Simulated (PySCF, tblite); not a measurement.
# C₆H₁₀FO radical, a radical with neighbours as drawn: infrared bands, interaction energy and EPR parameters

What infrared bands, interaction energy and EPR parameters should one expect for `C=CC/[C]=C\F` with `CO`?

Computed with tblite 0.8.0 and PySCF 2.14.0; each step states its level. No surroundings beyond the atoms listed, unless a continuum is named. Atoms count from 0, parts from 1.

### 1 Starting point

18 atoms, charge 0, multiplicity 2; geometry: rigid parts in contact. Parts: 1 = atoms 0–11, `C=CC/[C]=C\F`, charge 0; 2 = atoms 12–17, `CO`, charge 0.

### 2 Search for minima with GFN1-xTB

Job settings and geometry (Å):

```
{"job": {"kind": "dock", "xc": "GFN1-xTB", "basis": "xTB"}, "charge": 0, "multiplicity": 2, "parts": [{"atoms": "0-11", "charge": 0, "multiplicity": 2}, {"atoms": "12-17", "charge": 0, "multiplicity": 1}]}
C     -1.741121    -0.608282    -0.547634
C     -0.701068    -0.642078     0.269643
C     -0.142648     0.585509     0.956057
C      1.138579     0.898089     0.322541
C      2.010548     0.464151    -0.527280
F      1.884237    -0.714986    -1.208919
H     -2.282484     0.303758    -0.763794
H     -2.113553    -1.503300    -1.027788
H     -0.154875    -1.560651     0.455999
H      0.004466     0.389594     2.023479
H     -0.834517     1.428394     0.854962
H      2.932436     0.959801    -0.807265
C      2.222511     3.821979     0.195969
O      1.454219     4.583540    -0.706497
H      3.076463     3.340985    -0.303116
H      1.619106     3.045019     0.687814
H      2.602597     4.505625     0.958891
H      1.096564     4.013586    -1.398199
```

With the program's defaults for keys left out, this is: GFN1-xTB search for minima from random contacts, gas phase.

Command:

```bash
> OMP_NUM_THREADS=1 python cluster_run.py task.json out
```

This one command runs all jobs of the session in turn.

Log:

```text
step      E/eV     max force
  0    -755.29602    0.315
  1    -755.29802    0.175
  2    -755.29870    0.135
  3    -755.29944    0.084
  4    -755.30027    0.078
  5    -755.30091    0.098
  6    -755.30187    0.109
  7    -755.30322    0.126
  8    -755.30527    0.170
  9    -755.30781    0.145
 10    -755.31012    0.118
 11    -755.31185    0.096
 12    -755.31348    0.105
 13    -755.31508    0.106
 14    -755.31679    0.115
 15    -755.31854    0.123
 16    -755.32067    0.119
 17    -755.32334    0.150
 18    -755.32657    0.152
 19    -755.32921    0.134
 20    -755.33107    0.228
 21    -755.33359    0.130
 22    -755.33590    0.077
 23    -755.33768    0.107
 24    -755.33904    0.097
 25    -755.34019    0.084
 26    -755.34133    0.090
 27    -755.34253    0.092
 28    -755.34380    0.089
 29    -755.34498    0.082
 30    -755.34595    0.064
 31    -755.34669    0.066
 32    -755.34724    0.081
 33    -755.34789    0.078
 34    -755.34898    0.074
 35    -755.35029    0.071
 36    -755.35225    0.100
 37    -755.35461    0.121
 38    -755.35756    0.142
 39    -755.36154    0.145
 40    -755.36669    0.171
 41    -755.37194    0.160
 42    -755.37603    0.143
 43    -755.37706    0.286
 44    -755.38131    0.124
 45    -755.38386    0.097
 46    -755.38697    0.098
 47    -755.38814    0.118
 48    -755.38945    0.167
 49    -755.39161    0.210
 50    -755.39540    0.248
 51    -755.40019    0.253
 52    -755.40397    0.230
 53    -755.38787    0.795
 54    -755.40943    0.219
 55    -755.41180    0.236
 56    -755.41543    0.224
 57    -755.41697    0.400
 58    -755.42297    0.182
 59    -755.42627    0.188
 60    -755.43218    0.975
 61    -755.44659    0.345
 62    -755.45770    0.298
 63    -755.39549    2.486
 64    -755.47371    0.264
 65    -755.48354    0.248
 66    -755.50358    0.598
 67    -755.51221    0.355
 68    -755.52545    0.261
 69    -755.53014    0.354
 70    -755.53534    0.258
 71    -755.53846    0.098
 72    -755.53990    0.132
 73    -755.54223    0.145
 74    -755.54410    0.145
 75    -755.54504    0.071
 76    -755.54619    0.080
 77    -755.54758    0.081
 78    -755.54852    0.111
 79    -755.54927    0.064
 80    -755.54994    0.060
 81    -755.55032    0.059
 82    -755.55054    0.048
 83    -755.55079    0.029
 84    -755.55098    0.032
 85    -755.55113    0.028
 86    -755.55128    0.036
 87    -755.55151    0.044
 88    -755.55181    0.038
 89    -755.55210    0.038
 90    -755.55235    0.031
 91    -755.55260    0.041
 92    -755.55290    0.046
 93    -755.55317    0.033
 94    -755.55337    0.030
 95    -755.55352    0.036
 96    -755.55369    0.043
 97    -755.55391    0.038
 98    -755.55413    0.028
 99    -755.55430    0.039
100    -755.55443    0.035
101    -755.55458    0.033
102    -755.55489    0.037
103    -755.55515    0.040
104    -755.55538    0.037
105    -755.55557    0.033
106    -755.55576    0.024
107    -755.55595    0.028
108    -755.55611    0.024
109    -755.55622    0.029
110    -755.55628    0.040
111    -755.55637    0.022
112    -755.55643    0.022
113    -755.55655    0.024
114    -755.55665    0.024
115    -755.55681    0.031
116    -755.55698    0.038
117    -755.55722    0.047
118    -755.55751    0.051
119    -755.55777    0.038
120    -755.55799    0.041
121    -755.55816    0.033
122    -755.55828    0.022
123    -755.55837    0.027
124    -755.55843    0.025
125    -755.55849    0.016
126    -755.55854    0.015

distinct minima (kcal/mol above the one taken): 0.00 3.18
by PBE0-D3(BJ)/def2-SVP single points: 0.00 9.99
binding energy -7.868 kcal/mol
```

Step by step:

| step | energy from step 0 (eV) | largest force (eV/Å) |
| --- | --- | --- |
| 0 | 0.0000 | 0.3160 |
| 5 | -0.0049 | 0.0986 |
| 10 | -0.0141 | 0.1181 |
| 15 | -0.0225 | 0.1237 |
| 20 | -0.0350 | 0.2277 |
| 25 | -0.0442 | 0.0841 |
| 30 | -0.0499 | 0.0644 |
| 35 | -0.0543 | 0.0709 |
| 40 | -0.0707 | 0.1708 |
| 45 | -0.0878 | 0.0970 |
| 50 | -0.0994 | 0.2479 |
| 55 | -0.1158 | 0.2354 |
| 60 | -0.1362 | 0.9749 |
| 65 | -0.1875 | 0.2485 |
| 70 | -0.2393 | 0.2577 |
| 75 | -0.2490 | 0.0712 |
| 80 | -0.2539 | 0.0600 |
| 85 | -0.2551 | 0.0286 |
| 90 | -0.2563 | 0.0309 |
| 95 | -0.2575 | 0.0368 |
| 100 | -0.2584 | 0.0349 |
| 105 | -0.2595 | 0.0327 |
| 110 | -0.2603 | 0.0400 |
| 115 | -0.2608 | 0.0312 |
| 120 | -0.2620 | 0.0413 |
| 125 | -0.2625 | 0.0156 |
| 126 | -0.2625 | 0.0148 |

Distances of close pairs at the start and the end, largest changes first:

| bond | before (Å) | after (Å) | change (Å) |
| --- | --- | --- | --- |
| C3–H15 | 2.230 | 1.096 | -1.134 |
| C12–H15 | 1.100 | 2.101 | +1.001 |
| C2–C3 | 1.463 | 1.507 | +0.044 |
| C12–O13 | 1.409 | 1.368 | -0.041 |
| C4–F5 | 1.368 | 1.338 | -0.029 |
| C3–C4 | 1.293 | 1.318 | +0.026 |
| C12–H14 | 1.100 | 1.087 | -0.013 |
| C1–C2 | 1.513 | 1.503 | -0.010 |

Bonds of the start that broke: C12–H15.

Bonds that formed: C3–H15.

Contacts between the parts in the structure taken on (a selection, picked against the atoms' radii; other short pairs can be missing):

| atoms | distance (Å) | kind (by distance and angle) | angle (°) |
| --- | --- | --- | --- |
| C3···H15 | 1.10 | bonding distance | – |

Minima and a leading contact of each: 0.00 kcal/mol, C3···H15 1.10 Å (bond); 3.18 kcal/mol, H17···F5 1.92 Å (hydrogen bond).

### 3 Harmonic vibrations: GFN1-xTB

Job settings and geometry (Å):

```
{"job": {"kind": "ir", "xc": "GFN1-xTB", "basis": "xTB"}, "charge": 0, "multiplicity": 2, "parts": [{"atoms": "0-11", "charge": 0, "multiplicity": 2}, {"atoms": "12-17", "charge": 0, "multiplicity": 1}]}
C     -1.748474    -0.577604    -0.458334
C     -0.654416    -0.555946     0.284162
C     -0.003299     0.714528     0.754163
C      1.332356     0.989974     0.113149
C      2.072662     0.175662    -0.612716
F      1.724649    -1.085326    -0.896041
H     -2.249196     0.329265    -0.774408
H     -2.200305    -1.504175    -0.786049
H     -0.168822    -1.477318     0.590013
H      0.143659     0.667603     1.841194
H     -0.660148     1.569542     0.555489
H      3.030880     0.427692    -1.053684
C      2.127187     4.064134     0.276895
O      1.132066     4.651238    -0.454724
H      3.125250     4.064180    -0.153224
H      1.718359     2.003561     0.272760
H      2.033481     4.258254     1.337937
H      1.315571     4.595471    -1.401717
```

With the program's defaults for keys left out, this is: GFN1-xTB harmonic vibrations, gas phase.

Log:

```text
mode    cm-1     km/mol
  1      -8.3      3.78
  2      18.6      2.88
  3      29.2      7.48
  4      37.0      2.96
  5      61.6      0.30
  6      78.6      1.42
  7     141.6      0.86
  8     215.2      3.00
  9     223.8    117.09
 10     313.1      0.20
 11     387.9     14.48
 12     395.3      1.11
 13     447.6    164.07
 14     593.0     10.40
 15     743.4     14.35
 16     751.7     23.97
 17     761.4      7.27
 18     874.2      6.66
 19     878.8     17.95
 20     884.6      0.97
 21     922.1      1.67
 22     976.5      8.26
 23     998.2    104.43
 24    1012.9     17.41
 25    1056.4    109.59
 26    1109.9     18.61
 27    1192.7      4.61
 28    1215.4     18.06
 29    1247.5     12.04
 30    1268.8      0.49
 31    1272.2    166.40
 32    1311.5      7.62
 33    1325.2     33.91
 34    1401.0      1.91
 35    1409.3     14.48
 36    1448.8      9.89
 37    1717.6     18.88
 38    1747.4     65.17
 39    2890.5      4.75
 40    2975.2     15.38
 41    3002.5     13.33
 42    3051.5     22.95
 43    3100.3     18.23
 44    3101.5     15.61
 45    3106.7      2.54
 46    3141.8     17.01
 47    3150.9     18.40
 48    3633.8     54.96
```

The strongest bands and the atoms that carry them:

| cm⁻¹ | km/mol | atoms |
| --- | --- | --- |
| 224 | 117.1 | H17 39 %, H14 24 %, H16 22 % |
| 448 | 164.1 | H17 49 %, H14 24 %, H16 20 % |
| 998 | 104.4 | H17 53 %, H14 23 %, H16 20 % |
| 1056 | 109.6 | H15 27 %, F5 20 %, C4 18 % |
| 1272 | 166.4 | H14 30 %, O13 30 %, C12 19 %, H17 18 % |
| 1747 | 65.2 | C3 49 %, C4 45 % |

Strongest bands of the parts alone (cm⁻¹, km/mol): part 1: 562 (36), 904 (33), 1004 (167); part 2: 297 (231), 1022 (116), 1309 (79).

On forming the cluster at 298.15 K and 1 atm (harmonic, kcal/mol): zero-point energy +0.15, all enthalpy terms beyond the electronic energy -0.11, −TΔS +10.91. 1 imaginary mode is left out of these sums, so they are rough.

### 4 Counterpoise and decomposition: PBE0-D3(BJ)/def2-SVPD

Same as in step 3 but for these lines:

```diff
@@ -1,2 +1,2 @@
-{"job": {"kind": "ir", "xc": "GFN1-xTB", "basis": "xTB"}, "charge": 0, "multiplicity": 2, "parts": [{"atoms": "0-11", "charge": 0, "multiplicity": 2}, {"atoms": "12-17", "charge": 0, "multiplicity": 1}]}
+{"job": {"kind": "inter", "xc": "PBE0", "basis": "def2-SVPD", "disp": "d3bj", "pairs": false}, "charge": 0, "multiplicity": 2, "parts": [{"atoms": "0-11", "charge": 0, "multiplicity": 2}, {"atoms": "12-17", "charge": 0, "multiplicity": 1}]}
 C     -1.748474    -0.577604    -0.458334
```

With the program's defaults for keys left out, this is: PBE0-D3(BJ)/def2-SVPD interaction energy, counterpoise and uncorrected, gas phase.

Log:

```text
part 1, own basis, geometry of the cluster
coarse grid: 10240 points
cycle   1  E = -293.2216743072  dE =  6.369e-01  |g| = 2.908e-01  |ddm| = 3.637e+00
cycle   2  E = -293.2129124022  dE =  8.762e-03  |g| = 3.598e-01  |ddm| = 9.095e-01
cycle   3  E = -293.2609059443  dE = -4.799e-02  |g| = 5.731e-02  |ddm| = 4.065e-01
cycle   4  E = -293.2621370696  dE = -1.231e-03  |g| = 2.665e-02  |ddm| = 1.488e-01
cycle   5  E = -293.2625695141  dE = -4.324e-04  |g| = 1.086e-02  |ddm| = 5.364e-02
cycle   6  E = -293.2626724381  dE = -1.029e-04  |g| = 5.215e-03  |ddm| = 3.042e-02
cycle   7  E = -293.2627137092  dE = -4.127e-05  |g| = 2.548e-03  |ddm| = 1.437e-02
cycle   8  E = -293.2627394576  dE = -2.575e-05  |g| = 1.477e-03  |ddm| = 1.676e-02
cycle   9  E = -293.2627456465  dE = -6.189e-06  |g| = 8.625e-04  |ddm| = 7.902e-03
final grid: 99880 points
cycle  10  E = -293.3069712728  dE = -3.168e-05  |g| = 4.615e-03  |ddm| = 6.773e-02
cycle  11  E = -293.3069684015  dE =  2.871e-06  |g| = 5.583e-03  |ddm| = 1.490e-02
cycle  12  E = -293.3069821980  dE = -1.380e-05  |g| = 7.408e-04  |ddm| = 6.813e-03
cycle  13  E = -293.3069824463  dE = -2.483e-07  |g| = 2.285e-04  |ddm| = 1.012e-03
cycle  14  E = -293.3069825295  dE = -8.319e-08  |g| = 1.398e-04  |ddm| = 7.385e-04
cycle  15  E = -293.3069825853  dE = -5.579e-08  |g| = 9.617e-05  |ddm| = 6.493e-04
cycle  16  E = -293.3069826118  dE = -2.654e-08  |g| = 4.430e-05  |ddm| = 5.214e-04
cycle  17  E = -293.3069826170  dE = -5.198e-09  |g| = 1.800e-05  |ddm| = 2.808e-04
cycle  18  E = -293.3069826174  dE = -3.705e-10  |g| = 6.304e-06  |ddm| = 7.154e-05
converged SCF energy = -293.3069826174

part 2, own basis, geometry of the cluster
coarse grid: 4656 points
cycle   1  E = -115.3200800859  dE = -4.884e-03  |g| = 4.893e-01  |ddm| = 2.338e+00
cycle   2  E = -115.2387962802  dE =  8.128e-02  |g| = 8.147e-01  |ddm| = 8.783e-01
cycle   3  E = -115.3638823304  dE = -1.251e-01  |g| = 7.265e-02  |ddm| = 5.769e-01
cycle   4  E = -115.3644844741  dE = -6.021e-04  |g| = 5.935e-02  |ddm| = 1.420e-01
cycle   5  E = -115.3658868207  dE = -1.402e-03  |g| = 5.599e-03  |ddm| = 6.361e-02
cycle   6  E = -115.3658956223  dE = -8.802e-06  |g| = 1.000e-03  |ddm| = 8.350e-03
final grid: 43904 points
cycle   7  E = -115.3874109178  dE = -8.271e-06  |g| = 6.629e-03  |ddm| = 2.331e-02
cycle   8  E = -115.3873939816  dE =  1.694e-05  |g| = 1.075e-02  |ddm| = 1.251e-02
cycle   9  E = -115.3874201098  dE = -2.613e-05  |g| = 6.635e-04  |ddm| = 8.176e-03
cycle  10  E = -115.3874202873  dE = -1.774e-07  |g| = 3.018e-04  |ddm| = 1.027e-03
cycle  11  E = -115.3874203118  dE = -2.453e-08  |g| = 3.942e-05  |ddm| = 2.412e-04
cycle  12  E = -115.3874203127  dE = -9.462e-10  |g| = 6.682e-06  |ddm| = 7.367e-05
converged SCF energy = -115.3874203127

part 1, own basis, relaxed alone
coarse grid: 10240 points
cycle   1  E = -293.2254647479  dE =  6.539e-01  |g| = 2.990e-01  |ddm| = 3.647e+00
cycle   2  E = -293.2117802939  dE =  1.368e-02  |g| = 3.890e-01  |ddm| = 9.119e-01
cycle   3  E = -293.2665260036  dE = -5.475e-02  |g| = 5.873e-02  |ddm| = 4.246e-01
cycle   4  E = -293.2678433790  dE = -1.317e-03  |g| = 2.684e-02  |ddm| = 1.736e-01
cycle   5  E = -293.2682629622  dE = -4.196e-04  |g| = 1.127e-02  |ddm| = 5.661e-02
cycle   6  E = -293.2683572442  dE = -9.428e-05  |g| = 5.086e-03  |ddm| = 3.224e-02
cycle   7  E = -293.2683900267  dE = -3.278e-05  |g| = 2.278e-03  |ddm| = 1.458e-02
cycle   8  E = -293.2684057020  dE = -1.568e-05  |g| = 1.475e-03  |ddm| = 1.349e-02
cycle   9  E = -293.2684104300  dE = -4.728e-06  |g| = 8.401e-04  |ddm| = 6.476e-03
final grid: 99880 points
cycle  10  E = -293.3124316387  dE = -2.823e-05  |g| = 5.147e-03  |ddm| = 7.036e-02
cycle  11  E = -293.3124257507  dE =  5.888e-06  |g| = 6.742e-03  |ddm| = 1.662e-02
cycle  12  E = -293.3124443027  dE = -1.855e-05  |g| = 9.322e-04  |ddm| = 7.704e-03
cycle  13  E = -293.3124446962  dE = -3.935e-07  |g| = 2.297e-04  |ddm| = 1.245e-03
cycle  14  E = -293.3124447796  dE = -8.337e-08  |g| = 1.544e-04  |ddm| = 7.849e-04
cycle  15  E = -293.3124448331  dE = -5.352e-08  |g| = 1.008e-04  |ddm| = 6.642e-04
cycle  16  E = -293.3124448605  dE = -2.739e-08  |g| = 4.549e-05  |ddm| = 5.629e-04
cycle  17  E = -293.3124448647  dE = -4.215e-09  |g| = 2.013e-05  |ddm| = 2.580e-04
cycle  18  E = -293.3124448651  dE = -3.503e-10  |g| = 7.887e-06  |ddm| = 6.712e-05
converged SCF energy = -293.3124448651

part 2, own basis, relaxed alone
coarse grid: 4656 points
cycle   1  E = -115.4361677011  dE =  4.421e-02  |g| = 5.358e-01  |ddm| = 2.407e+00
cycle   2  E = -115.3616881103  dE =  7.448e-02  |g| = 8.269e-01  |ddm| = 9.150e-01
cycle   3  E = -115.4921270122  dE = -1.304e-01  |g| = 4.017e-02  |ddm| = 5.362e-01
cycle   4  E = -115.4924107922  dE = -2.838e-04  |g| = 1.400e-02  |ddm| = 4.485e-02
cycle   5  E = -115.4924550231  dE = -4.423e-05  |g| = 4.260e-03  |ddm| = 1.594e-02
cycle   6  E = -115.4924591717  dE = -4.149e-06  |g| = 2.599e-04  |ddm| = 4.254e-03
final grid: 43904 points
cycle   7  E = -115.5137071543  dE = -9.350e-06  |g| = 7.059e-03  |ddm| = 3.211e-02
cycle   8  E = -115.5136990340  dE =  8.120e-06  |g| = 9.685e-03  |ddm| = 1.259e-02
cycle   9  E = -115.5137171711  dE = -1.814e-05  |g| = 8.038e-04  |ddm| = 6.817e-03
cycle  10  E = -115.5137173135  dE = -1.424e-07  |g| = 6.147e-05  |ddm| = 6.852e-04
cycle  11  E = -115.5137173144  dE = -8.178e-10  |g| = 9.924e-06  |ddm| = 7.484e-05
converged SCF energy = -115.5137173144

cluster
final grid: 143784 points
cycle   1  E = -408.7950920023  dE = -2.808e-01  |g| = 2.454e-01  |ddm| = 3.833e+00
cycle   2  E = -408.7884121609  dE =  6.680e-03  |g| = 3.283e-01  |ddm| = 1.191e+00
cycle   3  E = -408.8442045587  dE = -5.579e-02  |g| = 6.191e-02  |ddm| = 5.653e-01
cycle   4  E = -408.8462410192  dE = -2.036e-03  |g| = 3.301e-02  |ddm| = 1.630e-01
cycle   5  E = -408.8469772549  dE = -7.362e-04  |g| = 1.066e-02  |ddm| = 8.016e-02
cycle   6  E = -408.8470772235  dE = -9.997e-05  |g| = 6.428e-03  |ddm| = 3.410e-02
cycle   7  E = -408.8471152323  dE = -3.801e-05  |g| = 3.277e-03  |ddm| = 1.716e-02
cycle   8  E = -408.8471354633  dE = -2.023e-05  |g| = 1.415e-03  |ddm| = 1.584e-02
cycle   9  E = -408.8471431936  dE = -7.730e-06  |g| = 9.155e-04  |ddm| = 1.184e-02
cycle  10  E = -408.8471453521  dE = -2.159e-06  |g| = 4.858e-04  |ddm| = 6.317e-03
cycle  11  E = -408.8471459386  dE = -5.865e-07  |g| = 2.152e-04  |ddm| = 4.023e-03
cycle  12  E = -408.8471460031  dE = -6.448e-08  |g| = 8.501e-05  |ddm| = 1.366e-03
cycle  13  E = -408.8471460087  dE = -5.567e-09  |g| = 3.083e-05  |ddm| = 3.224e-04
cycle  14  E = -408.8471460092  dE = -5.525e-10  |g| = 1.546e-05  |ddm| = 8.402e-05
converged SCF energy = -408.8471460092

part 1 in the basis of the cluster
final grid: 143784 points
cycle   1  E = -293.3082414583  dE = -1.254e-03  |g| = 1.591e-03  |ddm| = 2.776e+00
cycle   2  E = -293.3082438678  dE = -2.409e-06  |g| = 4.189e-04  |ddm| = 1.514e-01
cycle   3  E = -293.3082438573  dE =  1.043e-08  |g| = 4.917e-04  |ddm| = 7.455e-03
cycle   4  E = -293.3082439642  dE = -1.068e-07  |g| = 9.471e-05  |ddm| = 1.156e-03
cycle   5  E = -293.3082439698  dE = -5.663e-09  |g| = 3.247e-05  |ddm| = 2.234e-04
cycle   6  E = -293.3082439717  dE = -1.875e-09  |g| = 1.747e-05  |ddm| = 1.412e-04
cycle   7  E = -293.3082439729  dE = -1.173e-09  |g| = 1.223e-05  |ddm| = 1.489e-04
cycle   8  E = -293.3082439733  dE = -4.395e-10  |g| = 5.854e-06  |ddm| = 1.084e-04
converged SCF energy = -293.3082439733

part 2 in the basis of the cluster
final grid: 143784 points
cycle   1  E = -115.3888291321  dE = -1.452e-03  |g| = 4.462e-03  |ddm| = 1.596e+00
cycle   2  E = -115.3888447068  dE = -1.557e-05  |g| = 1.560e-03  |ddm| = 9.377e-02
cycle   3  E = -115.3888449437  dE = -2.369e-07  |g| = 1.552e-03  |ddm| = 8.410e-03
cycle   4  E = -115.3888453641  dE = -4.204e-07  |g| = 5.319e-04  |ddm| = 2.679e-03
cycle   5  E = -115.3888454818  dE = -1.177e-07  |g| = 1.266e-04  |ddm| = 9.003e-04
cycle   6  E = -115.3888454874  dE = -5.649e-09  |g| = 2.764e-05  |ddm| = 1.525e-04
cycle   7  E = -115.3888454876  dE = -1.660e-10  |g| = 6.759e-06  |ddm| = 7.292e-05
converged SCF energy = -115.3888454876

Interaction energy (kcal/mol)
  counterpoise      -95.406
  uncorrected       -97.116
  dispersion part    -1.244
  deformation        82.464
  binding           -12.942

Decomposition of the uncorrected value (kcal/mol)
  electrostatic     -70.983
  Pauli             183.974
  orbital          -208.863
  dispersion         -1.244

Charge of each part in the cluster: -0.012 0.012
```

It took 3.6 min on 1 thread of Intel Xeon at 2.70GHz, shared host; peak memory 0.83 GiB.

Contacts at this geometry (a selection, picked against the atoms' radii; other short pairs can be missing):

| atoms | distance (Å) | kind (by distance and angle) | angle (°) |
| --- | --- | --- | --- |
| C3···H15 | 1.10 | bonding distance | – |

The decomposition goes in steps from the parts' own densities: electrostatics between them unchanged, then the rise on making their orbitals orthogonal (called Pauli here; it holds the exchange-correlation between the parts too, so it can be small or negative at long range), then orbital relaxation, then the dispersion term. Charges of the parts share the cluster's density out in proportion to the parts' own densities.

The SCF energies in the log hold no dispersion term; the tabulated energies do.

The parts:

| part | SMILES | deformation (kcal/mol) | HOMO alone (eV) | charge in the cluster (e) |
| --- | --- | --- | --- | --- |
| 1 | C=CC/[C]=C\F | 3.38 | -6.97 | -0.012 |
| 2 | CO | 79.08 | -7.98 | 0.012 |

At this geometry H15 has moved to C3 of another part (1.10 Å), so this energy is mostly that of cutting a chemical bond between strained fragments, not an intermolecular interaction.

[end of part 1 of 4]
